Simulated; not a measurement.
# GdCu (Pm-3m): melt, quench and glass, part 3 of 4

What does a liquid and a glass of the formula of GdCu (Pm-3m) look like? Random packing, a short run at 2760 K, a quench and a relaxation.

DFT PBE, scalar-relativistic, plane waves, PAW. The steps go on from the part before.

### Step 13. Relaxing the quenched cell, volume free

Contents of input.yaml:

```yaml
crystal:
  lattice:
    - [7.6608578341, 0.0, 0.0]
    - [0.0, 7.6608578341, 0.0]
    - [0.0, 0.0, 7.6608578341]
  atoms:
    - { symbol: Cu, position: [0.9493604406, 0.7716915756, 0.0962322435] }
    - { symbol: Cu, position: [0.1924015853, 0.0507915358, 0.1952517587] }
    - { symbol: Cu, position: [0.3776381635, 0.1457193483, 0.6661811961] }
    - { symbol: Cu, position: [0.4875450679, 0.1245723957, 0.222734916] }
    - { symbol: Cu, position: [0.8464430163, 0.0357147144, 0.6163441738] }
    - { symbol: Cu, position: [0.8485993249, 0.0513226415, 0.2828118342] }
    - { symbol: Cu, position: [0.4413225417, 0.6425804698, 0.6704802465] }
    - { symbol: Cu, position: [0.1525921432, 0.7773215217, 0.8690370783] }
    - { symbol: Cu, position: [0.2640920166, 0.7054591658, 0.1754508927] }
    - { symbol: Gd, position: [0.6273829765, 0.3285844783, 0.4973026728], spin: 7.66 }
    - { symbol: Gd, position: [0.7790757019, 0.4300015443, 0.1189204889], spin: 7.66 }
    - { symbol: Gd, position: [0.1485805051, 0.8302339573, 0.4761290038], spin: 7.66 }
    - { symbol: Gd, position: [0.1429097242, 0.3410349158, 0.4046586509], spin: 7.66 }
    - { symbol: Gd, position: [0.8306648361, 0.6135686817, 0.7513107619], spin: 7.66 }
    - { symbol: Gd, position: [0.4949599212, 0.9332009916, 0.9165977528], spin: 7.66 }
    - { symbol: Gd, position: [0.6081723778, 0.8153614585, 0.4304367349], spin: 7.66 }
    - { symbol: Gd, position: [0.416868244, 0.4252973509, 0.9410272711], spin: 7.66 }
    - { symbol: Gd, position: [0.0563763193, 0.1460657781, 0.8699483495], spin: 7.66 }
basis:
  ecutwfc: 420
kpoints:
  mp_grid: { grid: [1, 1, 1] }
hamiltonian:
  xc: pbe
scf:
  occupations: { method: gaussian, width: 0.05 }
  lower_state_search: "off"
output:
  forces: true
  stress: true
  eigenvalues: true
  populations: true
magnetization:
  spin_polarized: true
relax:
  adjacent_minimum: "off"
  f_tol: 0.05
  max_steps: 45
  cell: { stress_tol: 0.3, fix: [shape] }
```

The run is started by

```sh
dft run input.yaml --threads 8 --pin off --max-ram 14336MiB --backend cpu --events-out ev --progress --plain --runs-dir out
```

Log, cut to the lines that bear on the results:

```text
Warning: RAYON_NUM_THREADS=8 ignored (pool sized by the plan → 8); use --threads N
Gd: projections on atomic orbitals take those of the free atom [Kr 4d10] 4f7 5s2 5p6 5d1 6s2, of charge +0.00 (hamiltonian.pseudopotentials.projection_atoms); the dataset's partial waves leave at most 2.5e-4 of an orbital's norm unspanned inside its sphere
[...]
Pseudopotentials: kind: paw
Pseudopotential: Cu, paw, valence charge 19, recommended cutoff 420 eV (normal), Cu.paw
[...]
Starting moments: Σ|m| = 68.94 μB on 9 of 18 sites; this step starts from the density that it was given
[...]
spin=Collinear: Resta preconditioning applied to the charge; magnetization (m = ρ↑ − ρ↓) channel mixes plain (no charge-response kernel on spin).
[...]
SCF iter  10: F=—  HF=-143617.295898 eV  |F-HF|=—  |Δ(HF+E_count)|=   1.82e-4  Δρ=2.93e-4 (↑1.33e-4 ↓2.93e-4)  dr2=7.91e-4  dr2_m=5.28e-5  M=68.891 μB ∫|m|=69.107 μB  β_m=0.43  ethr=1.92e-7  ⟨swp⟩=2.0  Hψ=677  notcnv=0  defer=68
```

### Step 14. More of the same log: the quenched cell relaxed, volume free

The log, continued, cut to the lines that bear on the results:

```text
SCF iter  11: F=—  HF=-143617.295860 eV  |F-HF|=—  |Δ(HF+E_count)|=   3.80e-5  Δρ=1.19e-4 (↑1.12e-4 ↓1.19e-4)  dr2=2.00e-4  dr2_m=9.53e-6  M=68.892 μB ∫|m|=69.109 μB  β_m=0.41  ethr=1.92e-7  ⟨swp⟩=2.0  Hψ=693  notcnv=0  defer=68
[...]
Basis set: ecut = 420 eV, 8025 PW (Γ), exchange–correlation on 100×100×100 points (8 copies of the dense FFT grid, shifted against one another)
[...]
spin=Collinear: Resta preconditioning applied to the charge; magnetization (m = ρ↑ − ρ↓) channel mixes plain (no charge-response kernel on spin).
[...]
SCF iter   4: F=—  HF=-143619.565911 eV  |F-HF|=—  |Δ(HF+E_count)|=   1.70e-6  Δρ=2.52e-5 (↑1.03e-5 ↓2.52e-5)  dr2=4.40e-6  dr2_m=3.70e-7  M=64.966 μB ∫|m|=65.389 μB  β_m=0.45  ethr=8.77e-10  ⟨swp⟩=3.0  Hψ=809  notcnv=0
```

### Step 15. The output, continued: the quenched cell relaxed, volume free

The log, continued:

```text
SCF iter   5: F=—  HF=-143619.565910 eV  |F-HF|=—  |Δ(HF+E_count)|=   8.58e-7  Δρ=8.46e-6 (↑6.02e-6 ↓8.46e-6)  dr2=5.57e-7  dr2_m=2.78e-8  M=64.966 μB ∫|m|=65.390 μB  β_m=0.49  ethr=8.77e-10  ⟨swp⟩=2.0  Hψ=683  notcnv=0
SCF iter   6: F=—  HF=-143619.565911 eV  |F-HF|=—  |Δ(HF+E_count)|=   1.93e-7  Δρ=6.40e-6 (↑4.85e-6 ↓6.40e-6)  dr2=3.16e-7  dr2_m=1.48e-8  M=64.966 μB ∫|m|=65.389 μB  β_m=0.54  ethr=1.67e-10  ⟨swp⟩=2.0  Hψ=660  notcnv=0
SCF iter   7: F=—  HF=-143619.565911 eV  |F-HF|=—  |Δ(HF+E_count)|=   1.06e-7  Δρ=3.75e-6 (↑2.54e-6 ↓3.75e-6)  dr2=9.88e-8  dr2_m=8.72e-9  M=64.966 μB ∫|m|=65.389 μB  β_m=0.52  ethr=9.48e-11  ⟨swp⟩=2.0  Hψ=668  notcnv=0
SCF iter   8: F=—  HF=-143619.565911 eV  |F-HF|=—  |Δ(HF+E_count)|=  6.69e-10  Δρ=2.16e-6 (↑1.40e-6 ↓2.16e-6)  dr2=2.00e-8  dr2_m=4.24e-9  M=64.966 μB ∫|m|=65.389 μB  β_m=0.57  ethr=2.97e-11  ⟨swp⟩=2.5  Hψ=646  notcnv=0
SCF iter   9: F=—  HF=-143619.565911 eV  |F-HF|=—  |Δ(HF+E_count)|=   8.76e-9  Δρ=1.00e-6 (↑5.99e-7 ↓1.00e-6)  dr2=7.49e-9  dr2_m=5.78e-10  M=64.966 μB ∫|m|=65.389 μB  β_m=0.46  ethr=5.99e-12  ⟨swp⟩=2.0  Hψ=741  notcnv=0
SCF iter  10: F=-143619.565911 eV  HF=-143619.565911 eV  |F-HF|=1.86e-9  |Δ(HF+E_count)|=   1.08e-9  Δρ=6.32e-7 (↑3.34e-7 ↓6.32e-7)  dr2=2.50e-9  dr2_m=3.11e-10  M=64.966 μB ∫|m|=65.389 μB  ethr=1.95e-12  ⟨swp⟩=4.0  Hψ=1313  notcnv=0
SCF 20 converged in 10 iterations: F = -143619.565911 eV  dr2 = 2.50e-9
relax step  20: F+E_penalty+E_count = -143619.56591068 eV  Δ(F+E_penalty+E_count) = +1.000e-2 eV  max|allowed force component| = 4.779e-2 eV/Å  Δτ_max = 0.0000 Å  P = -0.024 GPa  Ω = 407.346 Å³  fix = [alpha, beta, gamma, b/a, c/a]  reactions: b/a +0.066, c/a +1.292 GPa; alpha -0.032, beta -1.182, gamma -0.406 GPa/rad  stress off target by 2.41e-2 GPa on what of the cell is left free  SCF on the basis re-selected at this cell (its energy is not comparable with the rows above)  (10 SCF iters)
basis re-selected at this cell: Δ(F+E_penalty+E_count) = +1.000e-2 eV, ΔP = -0.004 GPa vs the last step (what re-selecting the basis moved, of the pressure what is left beyond the Pulay correction that the steps carried, after the strain that the cell walked since its last selection, with what the two solves' SCF thresholds leave and, on support functions, any second-order correction that the steps lacked; it is no measure of the basis error at this ecutwfc). The dense FFT grid was sized anew with the basis: this SCF ran on 50×50×50 points, the steps before it on 54×54×54, so part of this shift can come from that change (see relax.cell in the input reference). This SCF's stress stands 2.41e-2 GPa from its target on what of the cell is left free (relax.cell.stress_tol is 3.00e-1 GPa) and its largest allowed force component is 4.78e-2 eV/Å (relax.f_tol is 5.00e-2 eV/Å): within both
SCF converged after 10 iterations
Magnetization: 64.9663 μB (198.9831 up, 134.0169 down)
Absolute magnetization: 65.4434 μB (∫|ρ↑−ρ↓|, with the PAW one-centre terms)
Spin contamination: 0.1666 ħ² per cell (⟨S²⟩ above its minimum at these occupations)
Per-site moments (μB) at R_I (Å): [(-0.008397402034268201, 1.0869126379857315), (-0.005237845438586869, 1.0265084393181212), (0.00034394333410912674, 1.1096404250070278), (-0.0013381537264242928, 0.9878443907602005), (-0.0007143672870476976, 1.0728319585838575), (-0.0053239116527354765, 0.9878443907602005), (0.012295146279891995, 0.9949636758174534), (0.010109401814986754, 0.9945348288604838), (-0.006466119716466316, 0.9945348288604838), (6.968760039967414, 1.1377877072167073), (6.936532010274349, 1.100238491791745), (6.91839569539712, 1.1308805258435837), (7.029104400942149, 1.162820436732634), (7.0622965819993455, 1.1461988189528773), (6.903214088411425, 1.1096404250070278), (6.897578931146429, 1.1594200052533516), (6.959181826456489, 1.162430641979709), (6.973124326360914, 1.1170430694976505)]
Free energy (F): -143619.565911 eV
Harris-Foulkes:  -143619.565911 eV  (|F-HF|=1.86e-9)
Internal energy: -143619.562835 eV  (E = F + TS)
E sigma→0 (E₀):  -143619.564373 eV
Entropy (-TS):   -0.003076 eV (-0.171 meV/atom)
Fermi energy:    13.272124 eV
--- Per-component energies (eV) ---
  E_band       = -4012.380729
  E_kinetic    = 6320.642954
  E_local      = -67090.383205  (includes V_loc(G=0)·N_el)
  E_nonlocal   = 6086.839670
  E_hartree    = 29474.751934
  E_xc         = -2903.021930
  E_vxc        = -3313.025247  (∫ρ·V_xc dr)
  E_paw        = -72991.611491  (= ΣΔE_a)
  E_vpaw       = -4965.963072  (= ΣTr[D̂ρ^β])
  E_aug_tail   = 0.002579  (compensation charges beyond the density's cutoff)
  E_ewald      = -42516.783345
  E_smearing   = -0.003076  (= −TS)
  E_closure    = -0.000000  (closes the sum)
  Σ components = -143619.565911   (vs F -143619.565911, Δ=0.00e0)
--- Forces (eV/Å), atoms counted from 1 ---
  atom   1  Cu     0.00325158    -0.01096795    -0.01532609
  atom   2  Cu    -0.01228317    -0.00841077     0.00746291
  atom   3  Cu    -0.01504013    -0.01268872    -0.00084605
  atom   4  Cu    -0.01993546     0.01785495     0.01114695
  atom   5  Cu    -0.00199296     0.00923275     0.01016949
  atom   6  Cu     0.01755658    -0.01086053     0.01636843
  atom   7  Cu    -0.01125116     0.01085268    -0.01787775
  atom   8  Cu    -0.00914197     0.01141744    -0.00307237
  atom   9  Cu    -0.00771825     0.00990778    -0.02010660
  atom  10  Gd     0.02511474    -0.00122298    -0.00289870
  atom  11  Gd    -0.03679584    -0.03059303    -0.02634255
  atom  12  Gd     0.01837878     0.00650508     0.03720308
  atom  13  Gd     0.02552849    -0.01317658     0.00660493
  atom  14  Gd     0.00457490     0.04161143     0.00091147
  atom  15  Gd    -0.01218546     0.01015737    -0.01276103
  atom  16  Gd    -0.01086144     0.00055499     0.00901821
  atom  17  Gd    -0.00499096    -0.02108253     0.02332852
  atom  18  Gd     0.04779119    -0.00909401    -0.02298159
  max |Σ_I F_I| component: 2.61e-6 eV/Å
--- Stress (GPa, compression-positive) ---
       -1.381928       0.406338       1.181792
        0.406339       0.042190       0.031739
        1.181792       0.031739       1.267512
  P = ⅓ Tr σ = -0.0241 GPa (-0.241 kbar)
--- Band table (eV) ---
  k-point 0 ↑: bands = ["-99.8645", "-99.8476", "-99.8170", "-99.6500", "-99.5743", "-99.5625", "-99.5289", "-99.4877", "-99.4504", "-57.3676", "-57.3337", "-57.2888", "-57.1841", "-57.1791", "-57.1469", "-57.1450", "-57.1071", "-57.1028", "-57.0975", "-56.9970", "-56.9961", "-56.9616", "-56.9531", "-56.9505", "-56.9373", "-56.9163", "-56.8994", "-56.8934", "-56.8933", "-56.8677", "-56.8525", "-56.8405", "-56.8374", "-56.8220", "-56.8088", "-56.7536", "-32.2155", "-32.0220", "-31.9668", "-31.9323", "-31.8666", "-31.8505", "-31.8272", "-31.8149", "-31.7652", "-9.8721", "-9.7018", "-9.6477", "-9.6274", "-9.5917", "-9.5690", "-9.5497", "-9.5256", "-9.4911", "-9.4715", "-9.4486", "-9.4113", "-9.3790", "-9.3457", "-9.3128", "-9.2807", "-9.2572", "-9.2371", "-9.2146", "-9.1917", "-9.1739", "-9.1429", "-9.1321", "-9.0905", "-9.0640", "-8.9992", "-8.9277", "6.6305", "8.2895", "8.3094", "8.3328", "8.3394", "8.3435", "8.3726", "8.4101", "8.4169", "8.4363", "8.4537", "8.4582", "8.4659", "8.4755", "8.4794", "8.4846", "8.4918", "8.4959", "8.5000", "8.5048", "8.5080", "8.5125", "8.5136", "8.5181", "8.5240", "8.5266", "8.5329", "8.5352", "8.5358", "8.5380", "8.5394", "8.5440", "8.5534", "8.5569", "8.5581", "8.5612", "8.5714", "8.5774", "8.5796", "8.5802", "8.5846", "8.5914", "8.5963", "8.5992", "8.6031", "8.6106", "8.6115", "8.6137", "8.6232", "8.6263", "8.6334", "8.6370", "8.6445", "8.6513", "8.6542", "8.6602", "8.6640", "8.6711", "8.6795", "8.6852", "8.6869", "8.6978", "8.7079", "8.7207", "8.7554", "8.9588", "9.0442", "9.2522", "9.3986", "9.4192", "9.4511", "9.4830", "9.5491", "9.5672", "9.5985", "9.6390", "9.6654", "9.6735", "9.7254", "9.7583", "9.8118", "9.8212", "9.8675", "9.9074", "9.9398", "9.9549", "10.0048", "10.0374", "10.0623", "10.1191", "10.1243", "10.1587", "10.1994", "10.2228", "10.2650", "10.2701", "10.3051", "10.3319", "10.3842", "10.3976", "10.4293", "10.4384", "10.4639", "10.4901", "10.5346", "10.5633", "10.6329", "10.6616", "10.7037", "10.7294", "10.7658", "10.8311", "10.8908", "10.9331", "11.0431", "11.1641", "11.2855", "11.7254", "11.9024", "11.9500", "12.2900", "12.3668", "12.4371", "12.5177", "12.7967", "12.8962", "13.1971", "13.4161", "13.5762", "13.6976", "13.7940", "13.9241", "14.0191", "14.1451", "14.2771", "14.3436", "14.4622", "14.6651", "14.7060", "14.7467", "15.0255", "15.0743", "15.2135", "15.4228", "15.4552", "15.6049", "15.7246", "15.7806", "15.9404", "16.0301", "16.3629", "16.4176", "16.5668", "16.7043", "16.9520", "17.1207", "17.3006", "17.3683", "17.6349", "17.6996", "17.8243", "18.0057", "18.1855", "18.2880", "18.4317", "18.5044", "18.5402", "18.7496", "18.8085", "19.0528"]
  k-point 0 ↓: bands = ["-99.8617", "-99.8261", "-99.8155", "-99.6530", "-99.5586", "-99.5531", "-99.5331", "-99.4748", "-99.4532", "-57.3673", "-57.3360", "-57.2666", "-57.1723", "-57.1691", "-57.1465", "-57.1241", "-57.1094", "-57.0999", "-57.0956", "-56.9983", "-56.9709", "-56.9704", "-56.9482", "-56.9440", "-56.9398", "-56.9094", "-56.8968", "-56.8935", "-56.8691", "-56.8668", "-56.8592", "-56.8397", "-56.8217", "-56.8178", "-56.8061", "-56.7504", "-29.1154", "-28.9481", "-28.9052", "-28.8326", "-28.7711", "-28.7498", "-28.7110", "-28.6983", "-28.6560", "-7.7124", "-7.4611", "-7.4285", "-7.4013", "-7.3944", "-7.3620", "-7.3336", "-7.2822", "-7.2591", "-7.2360", "-7.2110", "-7.1740", "-7.1336", "-7.1069", "-7.0574", "-7.0258", "-7.0164", "-6.9797", "-6.9310", "-6.9187", "-6.9012", "-6.8662", "-6.8222", "-6.7827", "-6.7487", "-6.6408", "-6.5839", "6.8780", "8.6844", "9.0203", "9.1171", "9.3062", "9.4266", "9.4518", "9.4686", "9.5165", "9.5702", "9.6002", "9.6429", "9.6478", "9.6759", "9.6808", "9.7403", "9.7866", "9.8117", "9.8295", "9.8963", "9.9182", "9.9433", "9.9710", "10.0144", "10.0821", "10.0992", "10.1284", "10.1646", "10.1872", "10.2108", "10.2736", "10.2803", "10.2929", "10.3315", "10.3501", "10.4012", "10.4191", "10.4419", "10.4625", "10.4920", "10.5588", "10.5811", "10.6189", "10.6665", "10.6849", "10.7278", "10.7733", "10.8030", "10.9067", "10.9874", "11.0873", "11.1344", "11.2693", "11.5783", "12.0171", "12.2345", "12.3087", "12.6817", "12.7780", "12.8502", "12.9299", "13.1569", "13.3467", "13.4339", "13.4649", "13.4959", "13.5100", "13.5419", "13.5423", "13.5513", "13.5717", "13.5823", "13.5922", "13.6136", "13.6196", "13.6223", "13.6395", "13.6486", "13.6579", "13.6719", "13.6802", "13.6936", "13.6985", "13.7028", "13.7113", "13.7165", "13.7220", "13.7300", "13.7316", "13.7388", "13.7488", "13.7562", "13.7584", "13.7668", "13.7704", "13.7788", "13.7842", "13.7875", "13.7960", "13.8035", "13.8159", "13.8202", "13.8254", "13.8294", "13.8448", "13.8467", "13.8623", "13.8642", "13.8739", "13.8749", "13.8894", "13.8989", "13.9076", "13.9120", "13.9169", "13.9241", "13.9260", "13.9335", "13.9457", "13.9543", "13.9603", "13.9644", "13.9884", "13.9914", "14.0135", "14.0986", "14.2337", "14.2660", "14.3901", "14.5152", "14.5420", "14.7105", "14.7503", "14.9159", "15.0715", "15.2205", "15.2914", "15.5073", "15.5923", "15.6477", "15.8682", "15.9644", "16.0199", "16.2379", "16.2603", "16.3911", "16.5651", "16.6574", "16.7970", "16.8778", "17.2217", "17.3359", "17.3957", "17.6880", "17.8898", "18.0637", "18.2189", "18.2865", "18.5680", "18.6750", "18.8338", "19.0508", "19.2028", "19.2510", "19.4612", "19.4769", "19.5995", "19.6348", "19.7873", "19.9599"]
--- Relaxed structure (19 steps of the walk, 17 accepted, 1 SCFs on fresh bases) ---
  F+E_penalty+E_count = -143619.56591068 eV   max|allowed force component| = 4.779e-2 eV/Å   (the final SCF, on the basis selected at the relaxed cell)
  cell:  # Å, volume = 407.3458 Å³
    - [7.412893034962747, 5.981130086568438e-112, 8.145300661457898e-112]
    - [5.981130086568438e-112, 7.412893034962747, 7.12080398813376e-112]
    - [8.145300661457898e-112, 7.12080398813376e-112, 7.412893034962747]
  atoms:
    - { symbol: Cu, position: [0.8794602599539948, 0.8110354194095263, 0.0546310232860145] }
    - { symbol: Cu, position: [0.3057207499598468, 0.10155795457962898, 0.23845515295330963] }
    - { symbol: Cu, position: [0.32121562355522904, 0.022116302936013726, 0.6185268727708091] }
    - { symbol: Cu, position: [0.6377164537905499, 0.16729406227327423, 0.15919374205154138] }
    - { symbol: Cu, position: [0.832458751420706, 0.07934267229715389, 0.6064617034825848] }
    - { symbol: Cu, position: [0.9330189763377538, 0.09886312756081496, 0.2709002560199513] }
    - { symbol: Cu, position: [0.4095343686115062, 0.6371180307113331, 0.6613405275266995] }
    - { symbol: Cu, position: [0.130811431212609, 0.6976775037711842, 0.8179307661783294] }
    - { symbol: Cu, position: [0.23044197414658857, 0.8007309328074812, 0.1098844034092393] }
    - { symbol: Gd, position: [0.5576987948290805, 0.3079410233275052, 0.5030125945908701] }
    - { symbol: Gd, position: [0.8527673672740897, 0.4799545077435127, 0.19296865240092284] }
    - { symbol: Gd, position: [0.07458550728604636, 0.8011890227740335, 0.45378228515864694] }
    - { symbol: Gd, position: [0.1243071959703662, 0.3310902413777601, 0.5166770834596044] }
    - { symbol: Gd, position: [0.80493868372939, 0.5177743856921224, 0.7737905244374661] }
    - { symbol: Gd, position: [0.5567671640791915, 0.9408530175160824, 0.882341625210427] }
    - { symbol: Gd, position: [0.5801436062569367, 0.8255869110911154, 0.38002462525943337] }
    - { symbol: Gd, position: [0.3715186957148294, 0.45350265970245424, 1.046290750843091] }
    - { symbol: Gd, position: [0.06187930197128389, 0.09489474952900195, 0.9146434373610576] }
--- Löwdin populations: 18 sites ---
  site symbol       q [e]    m [muB]
     0     Cu     18.7137    -0.0182
     1     Cu     18.6988    -0.0202
     2     Cu     18.6726     0.0099
     3     Cu     18.7157    -0.0047
     4     Cu     18.7036     0.0322
     5     Cu     18.6872    -0.0079
     6     Cu     18.6636    -0.0002
     7     Cu     18.7023    -0.0030
     8     Cu     18.7999    -0.0162
     9     Gd     18.0579     7.2341
    10     Gd     18.3421     7.1752
    11     Gd     18.1170     7.0704
    12     Gd     18.1540     7.3313
    13     Gd     18.1560     7.4593
    14     Gd     17.9940     7.1149
    15     Gd     18.0205     7.0036
    16     Gd     17.8695     7.2351
    17     Gd     18.3338     7.3036
  spilling = 0.004798 (of n_electrons = 333.000000)
```

It took 2.4 min on 8 threads of Arm Neoverse V1, shared host; peak memory 1 GiB.

Step by step:

```tsv
step	energy from step 1 (eV/cell)	largest force component (eV/Å)	pressure (GPa)	volume (Å³)
1	0.0000	1.1228	-2.28	449.61
2	-1.3821	0.6958	-0.53	426.23
3	-2.0551	0.6362	-0.40	422.15
4	-2.6361	0.3326	0.07	414.68
5	-2.8341	0.2603	-0.06	413.90
6	-2.8858	0.3574	0.53	408.86
7	-2.9379	0.2387	0.05	412.73
8	-2.9414	0.4045	0.07	411.81
9	-3.0131	0.1675	0.01	412.29
10	-3.1374	0.2459	-0.06	413.52
11	-3.2612	0.3854	-0.34	413.56
12	-3.4286	0.2944	-0.21	410.95
13x	-3.3938	0.4917	0.56	405.63
14	-3.5495	0.1618	-0.04	409.40
15	-3.6012	0.1065	0.04	408.36
16	-3.6365	0.1196	0.04	408.24
17	-3.6471	0.1225	0.04	407.75
18x	-3.6227	0.2074	0.07	406.83
19	-3.6621	0.0477	-0.02	407.35
20	-3.6521	0.0478	-0.02	407.35
```

Step 1 is the start. Step 20 repeats the geometry before on a plane-wave basis chosen anew for that cell, so the energy can jump there without any move; the table keeps such jumps. 2 steps were tried and not accepted (13, 18; marked x where the table lists them).

| input's cell | before | after | change |
| --- | --- | --- | --- |
| a (Å) | 7.661 | 7.413 | -3.2 % |
| b (Å) | 7.661 | 7.413 | -3.2 % |
| c (Å) | 7.661 | 7.413 | -3.2 % |
| volume (Å³/atom) | 24.98 | 22.63 | -9.4 % |

The atom that moved most is Cu4, by 1.25 Å, apart from the change of the cell.

(Continued in part 4 of 4.)
